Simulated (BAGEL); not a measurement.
**C2H4CuF (SMILES [F][Cu]1<-[CH2]=[CH2]->1) at RI-MP2/6-31G(d) (density fitting with qzvpp-jkfit, spherical functions)**

Aim: the energy change on altering one bond length of C2H4CuF at RI-MP2/6-31G* (density fitting with qzvpp-jkfit, spherical functions), from 2 runs. 

Program for the calculation: BAGEL 1.2.2.

25 further runs of the same task are left out: 6 that didn't finish, 19 set aside as unsound or not needed.

### 1 The structure to begin with

The species is C2H4CuF (8 atoms), meant as a singlet with charge 0. SMILES: `[F][Cu]1<-[CH2]=[CH2]->1`. Geometry: a GFN2-xTB relaxation, a rough one for these elements and not checked as a minimum. This is one conformer, not always the lowest.

Bond lengths: Cu1–C2 1.944 Å, Cu1–C3 1.986 Å, C2–C3 1.378 Å, Cu1–F8 1.700 Å, C2–H4 1.084 Å, C2–H5 1.084 Å, C3–H6 1.079 Å, C3–H7 1.079 Å. Some angles: Cu1–C2–C3 71.1°, C2–Cu1–C3 41.0°, C2–Cu1–F8 178.1°, C3–Cu1–F8 137.1°, Cu1–C3–C2 67.8°, Cu1–C2–H4 110.1°, Cu1–C2–H5 110.2°, C3–C2–H4 119.9°, C3–C2–H5 119.9°, Cu1–C3–H6 108.8°.

### 2 A single-point energy at RI-MP2/6-31G(d) (density fitting with qzvpp-jkfit, spherical functions)

Input file mp2.json:

```json
{ "bagel": [

{
  "title": "molecule",
  "basis": "6-31gs.json",
  "df_basis": "qzvpp-jkfit",
  "angstrom": true,
  "geometry": [
    { "atom": "Cu", "xyz": [   -0.122660,    0.179040,   -1.258380 ] },
    { "atom": "C", "xyz": [   -0.403380,    0.584320,    0.622060 ] },
    { "atom": "C", "xyz": [    0.377500,   -0.546980,    0.521750 ] },
    { "atom": "H", "xyz": [    0.053710,    1.535520,    0.870870 ] },
    { "atom": "H", "xyz": [   -1.454860,    0.494010,    0.871040 ] },
    { "atom": "H", "xyz": [   -0.051990,   -1.531250,    0.629570 ] },
    { "atom": "H", "xyz": [    1.449420,   -0.494580,    0.631040 ] },
    { "atom": "F", "xyz": [    0.152260,   -0.220070,   -2.887960 ] }
  ]
},
{
  "title": "hf"
},
{
  "title": "mp2",
  "ncore": 8
}

]}
```

The basis set 6-31G* is read from a file made from the Basis Set Exchange's data (not shown).

Run with:

```bash
BAGEL_NUM_THREADS=1 BAGEL mp2.json > mp2.out
```

What it wrote:

```text
* using 1 threads per process

  ===============================================================
  ===============================================================

  *** Geometry ***

  { "atom" : "Cu", "xyz" : [     -0.231794,      0.338337,     -2.377994 ] },
  { "atom" : "C", "xyz" : [     -0.762278,      1.104205,      1.175523 ] },
  { "atom" : "C", "xyz" : [      0.713372,     -1.033642,      0.985965 ] },
  { "atom" : "H", "xyz" : [      0.101497,      2.901712,      1.645706 ] },
  { "atom" : "H", "xyz" : [     -2.749287,      0.933544,      1.646027 ] },
  { "atom" : "H", "xyz" : [     -0.098247,     -2.893643,      1.189715 ] },
  { "atom" : "H", "xyz" : [      2.739007,     -0.934621,      1.192493 ] },
  { "atom" : "F", "xyz" : [      0.287730,     -0.415872,     -5.457453 ] },

  Number of auxiliary basis functions:      563

  Since a DF basis is specified, we compute 2- and 3-index integrals:
    o Being stored without compression. Storage requirement is 0.032 GB

  Number of basis functions:       84
  Number of electrons      :       54

    * METHOD: MOLECULE                             0.48

  *** RHF ***

  === Nuclear Repulsion ===
   252.9673625810

      * DIIS with orbital gradients will be used.

  === RHF iteration (6-31gs.json) ===
      0      -1815.56743950          0.03273060           0.10
      1      -1814.13140558          0.06937834           0.09
      2      -1816.09994670          0.00691353           0.09
      3      -1816.12268232          0.00236871           0.09
      4      -1816.12658779          0.00055288           0.09
      5      -1816.12709924          0.00030781           0.09
      6      -1816.12729174          0.00018705           0.09
      7      -1816.12739624          0.00008023           0.09
      8      -1816.12742157          0.00003292           0.09
      9      -1816.12742548          0.00001525           0.09
     10      -1816.12742578          0.00000754           0.09
     11      -1816.12742593          0.00000344           0.09
     12      -1816.12742595          0.00000169           0.09
     13      -1816.12742596          0.00000089           0.09
     14      -1816.12742596          0.00000049           0.11
     15      -1816.12742596          0.00000025           0.09
     16      -1816.12742596          0.00000011           0.09
     17      -1816.12742596          0.00000005           0.09
     18      -1816.12742596          0.00000003           0.09
     19      -1816.12742596          0.00000002           0.09
     20      -1816.12742596          0.00000001           0.09
    * SCF iteration converged.

    * Permanent dipole moment:
           (    0.260937,    -0.378683,    -2.149005) a.u.

    * METHOD: HF                                   2.18

  *** RHF ***

  === Nuclear Repulsion ===
   252.9673625810

      * DIIS with orbital gradients will be used.

  === RHF iteration (6-31gs.json) ===
      0      -1816.12742596          0.00000001           0.09
    * SCF iteration converged.

    * Permanent dipole moment:
           (    0.260937,    -0.378683,    -2.149005) a.u.

  === DF-MP2 calculation ===

    * freezing 8 orbitals
    * 3-index integral transformation done
    * assembly done

      MP2 correlation energy:   -0.8535140398      0.07

      MP2 total energy:       -1816.9809400015

    * METHOD: MP2                                  0.27

  ===============================================================
```

It took 3.3 s on 1 thread of Intel Xeon Platinum 8488C (Sapphire Rapids), shared host; peak memory 0.14 GiB.

### 3 The distorted shape at the same level

Input file job.json:

```json
{ "bagel": [

{
  "title": "molecule",
  "basis": "6-31gs.json",
  "df_basis": "qzvpp-jkfit",
  "angstrom": true,
  "geometry": [
    { "atom": "Cu", "xyz": [   -0.980245,    0.137118,   -1.345817 ] },
    { "atom": "C", "xyz": [   -1.260965,    0.542398,    0.534623 ] },
    { "atom": "C", "xyz": [   -0.480085,   -0.588902,    0.434313 ] },
    { "atom": "H", "xyz": [   -0.803875,    1.493598,    0.783433 ] },
    { "atom": "H", "xyz": [   -2.312445,    0.452088,    0.783603 ] },
    { "atom": "H", "xyz": [   -0.909575,   -1.573172,    0.542133 ] },
    { "atom": "H", "xyz": [    1.449420,   -0.494580,    0.631040 ] },
    { "atom": "F", "xyz": [   -0.705325,   -0.261992,   -2.975397 ] }
  ]
},
{ "title": "hf" },
{ "title": "mp2", "ncore": 8 }

]}
```

The basis set 6-31G* is read from a file made from the Basis Set Exchange's data (not shown).

Run with:

```bash
BAGEL_NUM_THREADS=1 BAGEL job.json > job.out
```

What it wrote:

```text
* using 1 threads per process

  ===============================================================
  ===============================================================

  *** Geometry ***

  { "atom" : "Cu", "xyz" : [     -1.852395,      0.259115,     -2.543226 ] },
  { "atom" : "C", "xyz" : [     -2.382879,      1.024984,      1.010291 ] },
  { "atom" : "C", "xyz" : [     -0.907229,     -1.112863,      0.820733 ] },
  { "atom" : "H", "xyz" : [     -1.519104,      2.822491,      1.480474 ] },
  { "atom" : "H", "xyz" : [     -4.369888,      0.854323,      1.480795 ] },
  { "atom" : "H", "xyz" : [     -1.718848,     -2.972864,      1.024483 ] },
  { "atom" : "H", "xyz" : [      2.739007,     -0.934621,      1.192493 ] },
  { "atom" : "F", "xyz" : [     -1.332871,     -0.495093,     -5.622685 ] },

  Number of auxiliary basis functions:      563

  Since a DF basis is specified, we compute 2- and 3-index integrals:
    o Being stored without compression. Storage requirement is 0.032 GB

  Number of basis functions:       84
  Number of electrons      :       54

    * METHOD: MOLECULE                             0.42

  *** RHF ***

  === Nuclear Repulsion ===
   249.7586786745

      * DIIS with orbital gradients will be used.

  === RHF iteration (6-31gs.json) ===
      0      -1815.39168078          0.03284598           0.12
      1      -1810.26691231          0.10945523           0.12
      2      -1815.91031446          0.01002530           0.13
      3      -1815.96302081          0.00333361           0.11
      4      -1815.97241679          0.00116886           0.13
      5      -1815.97433823          0.00047593           0.11
      6      -1815.97486989          0.00025969           0.10
      7      -1815.97506404          0.00011957           0.10
      8      -1815.97510566          0.00007538           0.10
      9      -1815.97512074          0.00003198           0.10
     10      -1815.97512412          0.00001513           0.12
     11      -1815.97512462          0.00000634           0.12
     12      -1815.97512469          0.00000368           0.10
     13      -1815.97512472          0.00000217           0.10
     14      -1815.97512473          0.00000127           0.13
     15      -1815.97512473          0.00000076           0.10
     16      -1815.97512473          0.00000041           0.10
     17      -1815.97512473          0.00000022           0.10
     18      -1815.97512473          0.00000010           0.12
     19      -1815.97512473          0.00000007           0.11
     20      -1815.97512473          0.00000004           0.10
     21      -1815.97512473          0.00000002           0.11
     22      -1815.97512473          0.00000002           0.12
     23      -1815.97512473          0.00000001           0.11
     24      -1815.97512473          0.00000001           0.12
    * SCF iteration converged.

    * Permanent dipole moment:
           (    0.542275,    -0.438986,    -2.102074) a.u.

    * METHOD: HF                                   3.09

  *** RHF ***

  === Nuclear Repulsion ===
   249.7586786745

      * DIIS with orbital gradients will be used.

  === RHF iteration (6-31gs.json) ===
      0      -1815.97512473          0.00000001           0.10
    * SCF iteration converged.

    * Permanent dipole moment:
           (    0.542275,    -0.438986,    -2.102074) a.u.

  === DF-MP2 calculation ===

    * freezing 8 orbitals
    * 3-index integral transformation done
    * assembly done

      MP2 correlation energy:   -0.8753285408      0.09

      MP2 total energy:       -1816.8504532724

    * METHOD: MP2                                  0.34

  ===============================================================
```

Run time: 4.5 s. Hardware: 1 thread of Intel Xeon Platinum 8488C (Sapphire Rapids), shared host; peak memory 0.13 GiB.

### 4 Results

Level: RI-MP2/6-31G* (density fitting with qzvpp-jkfit, spherical functions), 8 core orbitals frozen.

| quantity | value |
| --- | --- |
| first shape: total energy | -1816.98094 Eh |
| first shape: correlation energy (8 core orbitals frozen) | -853.5 mEh |
| distorted shape: total energy | -1816.85045 Eh |
| distorted shape: correlation energy (8 core orbitals frozen) | -875.3 mEh |
| energy change with the C3–H7 bond stretched from 1.079 to 1.942 Å | 3.551 eV |

**Reading.** One bond (distorted shape) is far stretched, which a spin-restricted single reference describes badly; perturbation theory on it can break down and give far too much correlation. With the C3–H7 bond stretched from 1.079 to 1.942 Å the energy rises by 3.55 eV (82 kcal/mol). The first shape isn't relaxed at this level, so the change isn't measured from a minimum. A restricted reference can't describe the breaking bond well at this length.
